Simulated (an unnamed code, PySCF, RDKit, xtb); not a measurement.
**Which structure has the formula CH2GeOSn?**

Task: start from the formula CH2GeOSn, draw up candidate structures, narrow them down in stages, and characterise the one that lies lowest at 200 K.

Plan: many cheap relaxations first (GFN2-xTB), then density-functional screening, relaxation at r2SCAN-D4/def2-SVP, vibrations and a final energy. The numbers are computed, not measured.

6 further runs of the same task are left out: 1 that didn't finish, 5 set aside as unsound or not needed.

**1. Candidates**

A program enumerates the bonding patterns with one Lewis structure each (two rings at most, one unusual centre or charged pair), with their diastereomers. O–O, O–halogen and N–halogen bonds and N–N–N chains are not drawn. That gives 153 candidates.

c014 [C+]#[Ge-]=[SnH][OH]; c031 [CH]1=[Ge]2[O][Sn@H]12; c035 [CH]#[Sn][O][GeH]; c036 O=[CH][SnH]=[Ge] (triplet); c039 [O]=[Sn]1[CH]=[GeH]1; c051 O=[C]=[SnH][GeH]; c065 O=[C]=[SnH][GeH] (triplet); c067 [CH]1=[Ge]2[OH+][Sn-]12; c072 O=[C]1[GeH2][Sn]1; c083 [CH][O][Sn]#[GeH] (triplet); c084 [C+]1=[Sn@H-]2[O][Ge@H]12; c093 [GeH]#[C][O][SnH]; c094 [CH]#[Ge][O][SnH] (triplet); c096 [O]=[GeH][CH]=[Sn] (triplet); c101 [GeH][C]1=[SnH][O]1; c103 O=[CH][GeH]=[Sn]; c107 [Sn]=[C]1[O][GeH2]1; c110 [CH]#[Ge][O][SnH]; c112 [Ge]=[Sn]1[CH2][O]1; c121 O=[C]1[Ge][SnH2]1 (triplet); c122 [Ge]=[C]1[O][SnH2]1; c124 [GeH][Sn]1=[CH][O]1; c127 [CH2]1[O+]2[Ge-]=[Sn]12; c132 [GeH2]=[C]1[O][Sn]1; c135 [C+]#[Sn-]=[GeH][OH]; c136 [OH][GeH]=[C]=[Sn]; c149 [O]1[C@@H]2[Ge][Sn@H]12; c155 [O]=[Sn]=[CH][GeH]; c156 [Ge-]1=[C]2[SnH2][O+]12; c157 O=[CH][Sn]#[GeH]; c171 [CH2]=[Ge]1[O][Sn]1 (triplet); c173 [CH]1=[Sn]=[GeH][O]1; c174 [CH]1=[GeH][Sn][O]1 (triplet); c176 [OH+]1[C]2=[GeH][Sn-]12; c177 [OH][SnH]=[C]=[Ge]; c178 [O]=[GeH][CH]=[Sn]; c187 O[C]1=[Sn]=[GeH]1; c204 [CH]#[GeH-][Sn+]=[O]; c207 [Sn]=[Ge]1[CH2][O]1 (triplet); c212 [CH]1=[GeH][O][Sn]1; and 113 more.

Candidates are built by distance geometry, with a force field where one applies, in up to four conformers (letters a to d). 6 starts with atoms placed at random are added, to find patterns that the rules miss.

**2. Cheap relaxation of all starts**

All 159 starts are relaxed the same way. One of them, c315a (enumerated, embedded by distance geometry and UFF), in full:

start.xyz reads:

```xyz
6
c315a
C     -3.477648    -1.149395     0.456748
Ge    -3.559561    -3.215307     0.620407
O     -2.408406    -1.964974     0.478156
Sn    -3.106640    -2.308013    -1.319518
H     -2.037920    -1.865550     1.361613
H     -3.104879    -2.438077    -3.065327
```

Started as:

```console
$ xtb start.xyz --gfn 2 --opt
```

Output, shortened:

```text
* xtb version 6.7.1
[...]
          :  # basis functions                  30          :
[...]
          :  # electrons                        20          :
[...]
          :  Hamiltonian                  GFN2-xTB          :
[...]
          :  net charge                          0          :
          :  unpaired electrons                  0          :
[...]
   *** convergence criteria satisfied after 19 iterations ***
[...]
   *** GEOMETRY OPTIMIZATION CONVERGED AFTER 28 ITERATIONS ***
[...]
   *** convergence criteria satisfied after 3 iterations ***
[...]
         ::                     SUMMARY                     ::
         :::::::::::::::::::::::::::::::::::::::::::::::::::::
         :: total energy             -11.132434661489 Eh    ::
         :: gradient norm              0.000304169868 Eh/a0 ::
         :: HOMO-LUMO gap              0.727638440990 eV    ::
         ::.................................................::
         :: SCC energy               -11.161907067089 Eh    ::
         :: -> isotropic ES           -0.001568953411 Eh    ::
         :: -> anisotropic ES          0.005329596019 Eh    ::
         :: -> anisotropic XC         -0.000800786454 Eh    ::
         :: -> dispersion             -0.004579206187 Eh    ::
         :: repulsion energy           0.029472405600 Eh    ::
         :: add. restraining           0.000000000000 Eh    ::
         :: total charge               0.000000000000 e     ::
         :::::::::::::::::::::::::::::::::::::::::::::::::::::
[...]
        10        2.0000           -0.3078267              -8.3764 (HOMO)
        11        0.0000           -0.2810865              -7.6488 (LUMO)
[...]
     #   Z          covCN         q      C6AA      α(0)
     1   6          2.211    -0.174    35.274     9.613
     2  32          2.100     0.255   246.991    32.682
     3   8          2.386    -0.274    18.505     5.810
     4  50          2.776    -0.006   403.309    39.703
     5   1          0.804     0.303     0.712     1.325
     6   1          0.913    -0.105     5.751     3.751
[...]
     #   Z sym  total        # sym  WBO       # sym  WBO       # sym  WBO
 ---------------------------------------------------------------------------
     1   6      2.996 --     4      1.125     3      1.008     2      0.821
     2  32      2.335 --     1      0.821     4      0.802     3      0.608
     3   8      2.486 --     1      1.008     5      0.873     2      0.608
     4  50      2.775 --     1      1.125     6      0.850     2      0.802
     5   1      0.908 --     3      0.873
     6   1      0.989 --     4      0.850
 ---------------------------------------------------------------------------
[...]
molecular dipole:
                 x           y           z       tot (Debye)
 q only:       -0.106      -0.625       1.317
   full:        0.415      -1.134       1.837       5.588
molecular quadrupole (traceless):
[...]
          | TOTAL ENERGY              -11.132434661489 Eh   |
          | GRADIENT NORM               0.000304169868 Eh/α |
          | HOMO-LUMO GAP               0.727638440990 eV   |
           -------------------------------------------------
[...]
```

**3. Distinct minima at GFN2-xTB**

150 of the 159 relaxations converged; 44 ended on a minimum already found. 106 distinct structures remain, the lowest 22 here:

```csv
label,start,SMILES after,spin,energy (kcal/mol),note
c548a,drawn and random,[CH2]1[Ge][O][Sn]1 ‡,singlet,0.0,bonds changed
c127a,drawn,[CH2]1[O][Ge][Sn]1 ‡,singlet,13.8,bonds changed
c611a,drawn,[CH]1[O][Ge][SnH]1 ‡,singlet,14.9,bonds changed
c758a,drawn,[Ge]1[CH]2[SnH][O]12 ‡,singlet,15.4,bonds changed
c325a,drawn,[CH]1[O][Ge][SnH]1 ‡,singlet,17.6,
c362,random,[Ge]1[CH]2[SnH][O]12 ‡,singlet,18.0,
c908,random and drawn,[CH2]1[O][Sn][Ge]1 ‡,singlet,19.3,
c067a,drawn,[OH][Ge][CH][Sn] ‡,singlet,21.3,
c555a,drawn,[CH]1[O][Sn][GeH]1 ‡,singlet,22.2,bonds changed
c103a,drawn,[CH]1[O][Sn][GeH]1 ‡,singlet,24.4,bonds changed
c156a,drawn,[Ge][O][CH][SnH] ‡,singlet,24.6,bonds changed
c800a,drawn,[OH][Ge][CH][Sn] ‡,singlet,25.6,bonds changed
c178a,drawn,[OH][Ge][CH][Sn] ‡,singlet,25.7,bonds changed
c899a,drawn,[CH]1[O][SnH][Ge]1 ‡,singlet,25.7,bonds changed
c358a,drawn,[OH][Ge][CH][Sn] ‡,singlet,25.7,bonds changed
c927a,drawn,[Ge][O][CH][SnH] ‡,singlet,26.8,bonds changed
c339a,drawn,[CH2]1[O][Ge][Sn]1 ‡,triplet,28.6,bonds changed
c289a,drawn,[CH]1[O][GeH][Sn]1 ‡,singlet,29.9,bonds changed
c332a,drawn,[OH][Sn][CH][Ge] ‡,singlet,32.0,bonds changed
c664a,drawn,[OH][Sn][CH][Ge] ‡,singlet,32.1,bonds changed
c314a,drawn,O=[C]=[GeH][SnH],singlet,32.1,bonds changed
c233a,drawn,[C]1[O][GeH][SnH]1 ‡,singlet,34.0,bonds changed
```

‡ marks the bonded skeleton alone, with all bonds drawn single: no Lewis structure was assigned that passes a check against the bond lengths.

GFN2-xTB has no spin polarisation, so it can't rank spin states and is rough for open shells.

**4. Single points on the low minima**

A choice of the minima (the low ones first, few conformers of a pattern, up to a cap) and the lowest that fell apart get a single point at r2SCAN-D4/def2-SVP on the tight-binding geometry, and one at HF/STO-3G for comparison. The lowest singlets are also tried as triplets at the same geometry (label ending in t). Within 40 kcal/mol but not screened, among others: c358a, c289a, c332a, c664a, c314a, c233a, c093a, c101a, c464a, c619a. The first, c548a:

input.yaml reads:

```yaml
crystal:
  periodic: [false, false, false]
  atoms:
    - {symbol: C, position_ang: [-2.853807, -1.780695, -0.914029]}
    - {symbol: Ge, position_ang: [-2.918287, -1.254798, 1.130163]}
    - {symbol: O, position_ang: [-3.262855, -2.960271, 1.485745]}
    - {symbol: Sn, position_ang: [-2.763634, -3.941678, -0.320255]}
    - {symbol: H, position_ang: [-3.852214, -1.557284, -1.315034]}
    - {symbol: H, position_ang: [-2.119189, -1.334446, -1.592437]}
basis:
  gaussian:
    orbitals: def2-SVP
hamiltonian:
  xc: r2scan
  dispersion: d4
scf:
  lower_state_search: off
```

Started as:

```console
$ dft run input.yaml --threads 1 --pin off --max-ram 2610MiB --events-out events.jsonl --progress --plain --runs-dir runs
```

Output, shortened:

```text
Warning: RAYON_NUM_THREADS=1 ignored (pool sized by the plan → 1); use --threads N
Functional definition: r2SCAN
  name "r2SCAN"
[...]
1059 factors; their error is unknown
[...]
mean field -65457.07486669 eV, -2405.5031329518 hartree, gradient 6.5e-6 eV, S^2 0.000000; 0 other end points of the search recorded, 0 dependent functions left out
reference -65457.07487646 eV, -2405.5031333110 hartree; 35, 35 occupied and 61, 61 virtual orbitals, 1059 factors
Total energy: -65457.11383112 eV, -2405.5045648682 hartree
Checks for a lower state left out: stability, starts, cluster_reference, orbital_swaps, neighbouring_geometries, increment
```

It took 3.6 s on 1 thread of Arm Neoverse V1, shared host.

Relative energies in kcal/mol, each column from its lowest structure that stays in one piece:

```csv
label,SMILES,spin,GFN2-xTB,HF/STO-3G,r2SCAN-D4/def2-SVP
c548a,[CH2]1[Ge][O][Sn]1 ‡,singlet,0.0,0.0,0.0
c067a,[OH][Ge][CH][Sn] ‡,singlet,21.3,37.0,11.2
c103a,[CH]1[O][Sn][GeH]1 ‡,singlet,24.4,21.8,21.0
c555a,[CH]1[O][Sn][GeH]1 ‡,singlet,22.2,41.4,23.6
c908,[CH2]1[O][Sn][Ge]1 ‡,singlet,19.3,31.2,24.7
c339a,[CH2]1[O][Ge][Sn]1 ‡,triplet,28.6,16.0,25.7
c548at,[CH2]1[Ge][O][Sn]1 ‡,triplet,–,–,29.1
c800a,[OH][Ge][CH][Sn] ‡,singlet,25.6,63.3,29.5
c178a,[OH][Ge][CH][Sn] ‡,singlet,25.7,64.3,30.1
c127a,[CH2]1[O][Ge][Sn]1 ‡,singlet,13.8,19.5,31.7
c899a,[CH]1[O][SnH][Ge]1 ‡,singlet,25.7,56.2,39.0
c611a,[CH]1[O][Ge][SnH]1 ‡,singlet,14.9,45.8,39.1
c758a,[Ge]1[CH]2[SnH][O]12 ‡,singlet,15.4,36.0,40.2
c325a,[CH]1[O][Ge][SnH]1 ‡,singlet,17.6,38.7,42.2
c067at,[OH][Ge][CH][Sn] ‡,triplet,–,–,51.6
c362,[Ge]1[CH]2[SnH][O]12 ‡,singlet,18.0,42.6,54.0
c103at,[CH]1[O][Sn][GeH]1 ‡,triplet,–,–,56.7
c927a,[Ge][O][CH][SnH] ‡,singlet,26.8,79.6,67.9
c156a,[Ge][O][CH][SnH] ‡,singlet,24.6,79.4,68.2
c109,[Ge]1[C]2[Sn][O]12.[H][H] ‡,singlet,70.8,118.4,93.4
```

‡ marks the bonded skeleton alone, with all bonds drawn single: no Lewis structure was assigned that passes a check against the bond lengths.

Measured from c548a, GFN2-xTB misplaces c156a by 44 kcal/mol against r2SCAN-D4/def2-SVP, so minima dropped on its energies alone could hide the lowest isomer.

**5. Third filter: density-functional geometries**

3 candidates are relaxed at r2SCAN-D4/def2-SVP (chosen among the lowest in one piece). The first, c548a:

input.yaml: that of step 4 with these lines changed.

```diff
@@ -13,3 +13,3 @@
 hamiltonian:
-  xc: r2scan
+  xc: {name: r2SCAN}
   dispersion: d4
@@ -17 +17,3 @@
   lower_state_search: off
+relax:
+  f_tol: 0.003
```

Started as:

```console
$ dft run input.yaml --threads 1 --pin off --max-ram 2610MiB --events-out events.jsonl --progress --plain --runs-dir runs
```

Output, shortened:

```text
Warning: RAYON_NUM_THREADS=1 ignored (pool sized by the plan → 1); use --threads N
[...]
Functional definition: r2SCAN
  name "r2SCAN"
[...]
1059 factors; their error is unknown
[...]
mean field -65457.07486656 eV, -2405.5031329471 hartree, gradient 4.5e-6 eV, S^2 0.000000; 0 other end points of the search recorded, 0 dependent functions left out
[...]
reference -65457.07487633 eV, -2405.5031333064 hartree; 35, 35 occupied and 61, 61 virtual orbitals, 1059 factors
relax step   1: F+E_penalty+E_count = -65457.11382121 eV  Δ(F+E_penalty+E_count) = +0.000e0 eV  max|allowed force component| = 9.567e-1 eV/Å  Δτ_max = 0.0000 Å  (18 SCF iters, accepted)
[...]
relax step   3: F+E_penalty+E_count = -65457.21420029 eV  Δ(F+E_penalty+E_count) = -2.285e-2 eV  max|allowed force component| = 5.184e-1 eV/Å  Δτ_max = 0.1260 Å  (27 SCF iters, accepted)
[...]
relax step   9: F+E_penalty+E_count = -65457.23209535 eV  Δ(F+E_penalty+E_count) = -2.611e-6 eV  max|allowed force component| = 1.306e-3 eV/Å  Δτ_max = 0.0006 Å  (14 SCF iters, accepted)
Total energy: -65457.23210499 eV, -2405.5089113529 hartree
Atom 0 at    -2.779998    -1.764387    -0.883819 Å, force     0.001306    -0.000358     0.000546 eV/Å
Atom 1 at    -2.798631    -1.274404     1.074389 Å, force    -0.000146    -0.000478    -0.000354 eV/Å
Atom 2 at    -3.451283    -2.940403     1.377342 Å, force    -0.000292     0.000088     0.000664 eV/Å
Atom 3 at    -2.717990    -3.906417    -0.284510 Å, force     0.000022     0.000724    -0.000380 eV/Å
Atom 4 at    -3.853308    -1.675993    -1.155299 Å, force    -0.000833    -0.000068    -0.000054 eV/Å
Atom 5 at    -2.168777    -1.267569    -1.653951 Å, force    -0.000057     0.000092    -0.000423 eV/Å
Dipole moment:     0.097096    -0.130152    -0.460558 e Å
Checks for a lower state left out: stability, starts, cluster_reference, orbital_swaps, neighbouring_geometries, increment
```

Run time: 45 s. Hardware: 1 thread of Arm Neoverse V1, shared host.

Energy change by step (eV): 0.0000, -0.0775, -0.1004, -0.1150, -0.1178, -0.1182, -0.1182, -0.1183, -0.1183.

After the run. Bond lengths: C1–Ge2 2.019 Å, Ge2–O3 1.815 Å, C1–Sn4 2.225 Å, O3–Sn4 2.057 Å, C1–H5 1.111 Å, C1–H6 1.102 Å. Angles: C1–Ge2–O3 86.7°, Ge2–C1–Sn4 88.4°, Ge2–O3–Sn4 99.7°, C1–Sn4–O3 75.9°, Ge2–C1–H5 102.1°, Ge2–C1–H6 125.0°, Sn4–C1–H5 99.8°, Sn4–C1–H6 127.4°, H5–C1–H6 109.2°.

**6. After refinement**

```csv
label,spin,r2SCAN-D4/def2-SVP (kcal/mol),"r2SCAN-D4/def2-SVP, relaxed (kcal/mol)",time,note
c548a,singlet,0.0,0.0,45 s,
c067a,singlet,11.2,10.6,54 s,rearranged to [CH]1[Ge][OH][Sn]1 ‡
c103a,singlet,21.0,21.7,51 s,
```

‡ marks the bonded skeleton alone, with all bonds drawn single: no Lewis structure was assigned that passes a check against the bond lengths.

c548a: Bond lengths: C1–Ge2 2.019 Å, Ge2–O3 1.815 Å, C1–Sn4 2.225 Å, O3–Sn4 2.057 Å, C1–H5 1.111 Å, C1–H6 1.102 Å. Angles: C1–Ge2–O3 86.7°, Ge2–C1–Sn4 88.4°, Ge2–O3–Sn4 99.7°, C1–Sn4–O3 75.9°, Ge2–C1–H5 102.1°, Ge2–C1–H6 125.0°, Sn4–C1–H5 99.8°, Sn4–C1–H6 127.4°, H5–C1–H6 109.2°.

c067a: Bond lengths: C1–Ge2 1.874 Å, Ge2–O3 2.005 Å, C1–Sn4 2.075 Å, O3–Sn4 2.236 Å, C1–H5 1.098 Å, O3–H6 0.969 Å. Angles: C1–Ge2–O3 85.2°, Ge2–C1–Sn4 100.7°, Ge2–O3–Sn4 91.5°, C1–Sn4–O3 75.0°, Ge2–C1–H5 126.0°, Sn4–C1–H5 129.6°, Ge2–O3–H6 116.4°, Sn4–O3–H6 123.7°.

c103a: Bond lengths: C1–Ge2 1.946 Å, C1–O3 1.302 Å, Ge2–Sn4 2.636 Å, O3–Sn4 2.192 Å, C1–H5 1.113 Å, Ge2–H6 1.566 Å. Angles: C1–Ge2–Sn4 64.4°, Ge2–C1–O3 116.3°, C1–O3–Sn4 88.0°, Ge2–Sn4–O3 69.6°, C1–Ge2–H6 105.7°, Sn4–Ge2–H6 118.2°, Ge2–C1–H5 127.5°, O3–C1–H5 116.2°.

**7. Are they minima? Harmonic frequencies**

The lowest few in one piece go on as finalists. Harmonic vibrations at r2SCAN-D4/def2-SVP test each finalist and give the zero-point energy and the thermal terms. The first, c548a:

input.yaml reads:

```yaml
crystal:
  periodic: [false, false, false]
  atoms:
    - {symbol: C, position_ang: [-2.779998, -1.764387, -0.883819]}
    - {symbol: Ge, position_ang: [-2.798631, -1.274404, 1.074389]}
    - {symbol: O, position_ang: [-3.451283, -2.940403, 1.377342]}
    - {symbol: Sn, position_ang: [-2.717990, -3.906417, -0.284510]}
    - {symbol: H, position_ang: [-3.853308, -1.675993, -1.155299]}
    - {symbol: H, position_ang: [-2.168777, -1.267569, -1.653951]}
basis:
  gaussian: {orbitals: def2-SVP}
hamiltonian: {xc: r2scan, dispersion: d4}
scf: {lower_state_search: "off"}
phonons: {}
```

Started as:

```console
$ dft run input.yaml --threads 1 --pin off --max-ram 2610MiB --events-out events.jsonl --progress --plain --runs-dir runs
```

Output, shortened:

```text
Warning: RAYON_NUM_THREADS=1 ignored (pool sized by the plan → 1); use --threads N
Functional definition: r2SCAN
  name "r2SCAN"
[...]
1059 factors; their error is unknown
[...]
mean field -65457.19449835 eV, -2405.5075293344 hartree, gradient 4.4e-6 eV, S^2 0.000000; 0 other end points of the search recorded, 0 dependent functions left out
[...]
reference -65457.19450799 eV, -2405.5075296887 hartree; 35, 35 occupied and 61, 61 virtual orbitals, 1059 factors
[...]
1059 factors; their error is unknown
mean field -65457.19436914 eV, -2405.5075245860 hartree, gradient 1.1e-6 eV, S^2 0.000000; 0 other end points of the search recorded, 0 dependent functions left out
[...]
reference -65457.19437878 eV, -2405.5075249403 hartree; 35, 35 occupied and 61, 61 virtual orbitals, 1059 factors
[...]
1059 factors; their error is unknown
[...]
reference -65457.19445405 eV, -2405.5075277064 hartree; 35, 35 occupied and 61, 61 virtual orbitals, 1059 factors
Total energy: -65457.23211402 eV, -2405.5089116848 hartree
Atom 0 at    -2.779998    -1.764387    -0.883819 Å, force     0.001269    -0.000261     0.000549 eV/Å
Atom 1 at    -2.798631    -1.274404     1.074389 Å, force    -0.000094    -0.000483    -0.000414 eV/Å
Atom 2 at    -3.451283    -2.940403     1.377342 Å, force    -0.000399     0.000170     0.000649 eV/Å
Atom 3 at    -2.717990    -3.906417    -0.284510 Å, force     0.000101     0.000620    -0.000442 eV/Å
Atom 4 at    -3.853308    -1.675993    -1.155299 Å, force    -0.000814    -0.000118     0.000054 eV/Å
Atom 5 at    -2.168777    -1.267569    -1.653951 Å, force    -0.000063     0.000072    -0.000397 eV/Å
Dipole moment:     0.097094    -0.130152    -0.460556 e Å
Vibrations: 172.65 264.34 381.65 509.60 529.90 587.51 635.35 681.78 846.82 1319.89 3007.32 3135.13 cm⁻¹, zero-point energy 0.748365 eV
Checks for a lower state left out: stability, starts, cluster_reference, orbital_swaps, neighbouring_geometries, increment
```

It took 2.3 min on 1 thread of Arm Neoverse V1, shared host.

**8. Thermal terms of the finalists**

At 200 K and 1 atm, ideal gas, rigid rotor and harmonic oscillator:

```csv
label,SMILES,spin,point group,lowest mode (cm⁻¹),zero-point (kcal/mol),G − E (kcal/mol)
c548a,[CH2]1[Ge][O][Sn]1 ‡,singlet,C1,173,17.3,5.0
c067a,[CH]1[Ge][OH][Sn]1 ‡,singlet,C1,130,17.7,5.3
c103a,[CH]1[O][Sn][GeH]1 ‡,singlet,C1,190,16.1,3.8
```

Chiral structures get −RT ln 2 for their mirror image.

‡ marks the bonded skeleton alone, with all bonds drawn single: no Lewis structure was assigned that passes a check against the bond lengths.

**9. The final energy**

Each finalist gets a single point at CCSD(T)/def2-SVP + MP2/def2-TZVPP - MP2/def2-SVP.

c548a, CCSD(T)/def2-SVP:

input.yaml: that of step 7 with these lines changed.

```diff
@@ -11,4 +11,2 @@
   gaussian: {orbitals: def2-SVP}
-hamiltonian: {xc: r2scan, dispersion: d4}
-scf: {lower_state_search: "off"}
-phonons: {}
+correlation: {method: ccsd_t, frozen_orbitals: {O: 1, Sn: 4, H: 0, Ge: 9, C: 1}}
```

Started as:

```console
$ dft run input.yaml --threads 1 --pin off --max-ram 2610MiB --events-out events.jsonl --progress --plain --runs-dir runs
```

Output, shortened:

```text
Warning: RAYON_NUM_THREADS=1 ignored (pool sized by the plan → 1); use --threads N
Functional definition: HF
  name "HF"
[...]
1037 factors; integrals over basis functions are off by at most 7.4e-4 eV
[...]
mean field -65368.52137496 eV, -2402.2488521545 hartree, gradient 1.4e-6 eV, S^2 0.000000; 0 other end points of the search recorded, 0 dependent functions left out
15 core orbitals not correlated: weight in the atoms' cores, before any rotation towards them, 1.000 or more for the frozen orbitals, at most 0.000 for the correlated occupied ones
reference -65368.52137496 eV, -2402.2488521545 hartree; 20, 20 occupied and 61, 61 virtual orbitals, 1037 factors
second order -17.17204027 eV of doubles, -0.00000000 eV of singles
cycle   1  -16.73549247 eV  change    4.4e-1 eV  update   1.6e-1
[...]
cycle  13  -17.56372789 eV  change    1.4e-5 eV  update   1.5e-5
perturbative correction -0.69693022 eV, -0.0256117134 hartree
Total energy: -65386.78203308 eV, -2402.9199189629 hartree
```

Run time: 21 s. Hardware: 1 thread of Arm Neoverse V1, shared host.

**10. c548a at MP2/def2-TZVPP**

input.yaml: that of step 9 with these lines changed.

```diff
@@ -1 +1,4 @@
+basis:
+  gaussian:
+    orbitals: def2-TZVPP
 crystal:
@@ -9,4 +12,4 @@
     - {symbol: H, position_ang: [-2.168777, -1.267569, -1.653951]}
-basis:
-  gaussian: {orbitals: def2-SVP}
-correlation: {method: ccsd_t, frozen_orbitals: {O: 1, Sn: 4, H: 0, Ge: 9, C: 1}}
+correlation:
+  method: mp2
+  frozen_orbitals: {O: 1, Sn: 4, H: 0, Ge: 9, C: 1}
```

Started as:

```console
$ dft run input.yaml --threads 1 --pin off --max-ram 2610MiB --events-out events.jsonl --progress --plain --runs-dir runs
```

Output:

```text
Warning: RAYON_NUM_THREADS=1 ignored (pool sized by the plan → 1); use --threads N
Functional definition: HF
  name "HF"
  exchange = exact_x
  correlation = 0
1347 factors; integrals over basis functions are off by at most 9.0e-4 eV
mean field evaluation 1: about -65372.9116 eV, gradient 5.5e1 eV
mean field evaluation 2: about -65373.0952 eV, gradient 5.5e1 eV
mean field evaluation 4: about -65379.6888 eV, gradient 6.7e0 eV
mean field evaluation 8: about -65379.8572 eV, gradient 7.3e-1 eV
mean field -65379.85998653 eV, -2402.6655384444 hartree, gradient 9.8e-6 eV, S^2 0.000000; 0 other end points of the search recorded, 0 dependent functions left out
15 core orbitals not correlated: weight in the atoms' cores, before any rotation towards them, 1.000 or more for the frozen orbitals, at most 0.000 for the correlated occupied ones
reference -65379.85998653 eV, -2402.6655384444 hartree; 20, 20 occupied and 153, 153 virtual orbitals, 1347 factors
second order -25.88490631 eV of doubles, -0.00000000 eV of singles
Total energy: -65405.74489284 eV, -2403.6167912057 hartree
```

Run time: 12 s. Hardware: 1 thread of Arm Neoverse V1, shared host.

[end of part 1 of 2]
